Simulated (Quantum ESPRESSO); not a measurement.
GdO: zone-centre phonons under several settings

```
Gd O
1.0
     2.80181    0.00000    0.00000
     0.00000    2.80181    0.00000
     0.00000    0.00000    2.80181
Gd O
1 1
Direct
  0.00000 0.00000 0.00000
  0.50000 0.50000 0.50000
```

The cell comes from a database or a generator and needn't be the stable form of this composition.

All runs used Quantum ESPRESSO 7.5; potentials JTH 2.0 PBE; k mesh 6 × 6 × 6; collinear spin, ferromagnetic start; cutoff 707 eV; occupations cold, width 0.2 eV.

```tsv
level	geometry	volume (Å³/atom)	pressure (GPa)	lowest optical mode without the field (cm⁻¹)
PBE	relaxed at 0 GPa	?	-0.3	?
PBE	relaxed at 5 GPa	13.47	4.8	250
PBE	relaxed at 10 GPa	13.05	9.8	274
PBE	relaxed at 20 GPa	12.40	19.9	314
PBE	relaxed at 40 GPa	11.48	40.0	375
```

Task: What stands in the row left open?

Result: Volume 14.01 Å³/atom; lowest optical mode without the field 220 cm⁻¹.

Caveats: all runs use coarse meshes; the mesh is thin for the phonons of a metal; a cell with one magnetic atom can't hold antiferromagnetic order, which such compounds often take; without U or exact exchange the f levels are misplaced, which can close gaps and shift moments and volumes; the cell is more than 3 GPa from zero pressure, which shifts response properties (some runs); the volume moved by over 15 % at a fixed basis, so the end points are rough (some runs).

For the row left open. Caveat: the k mesh is coarse (spacing up to 0.37 Å⁻¹), so the values aren't converged; the mesh is thin for the phonons of a metal; the volume moved by over 15 % at a fixed basis, so the end points are rough; a cell with one magnetic atom can't hold antiferromagnetic order, which such compounds often take; without U or exact exchange the f levels are misplaced, which can close gaps and shift moments and volumes.

Run times: 5 timed runs behind this (PBE phonon) took 5.9 to 7.4 min of wall time each (median 6.8 min), on 4 MPI ranks of Arm Neoverse V2. The hosts were shared, so the times are rough.
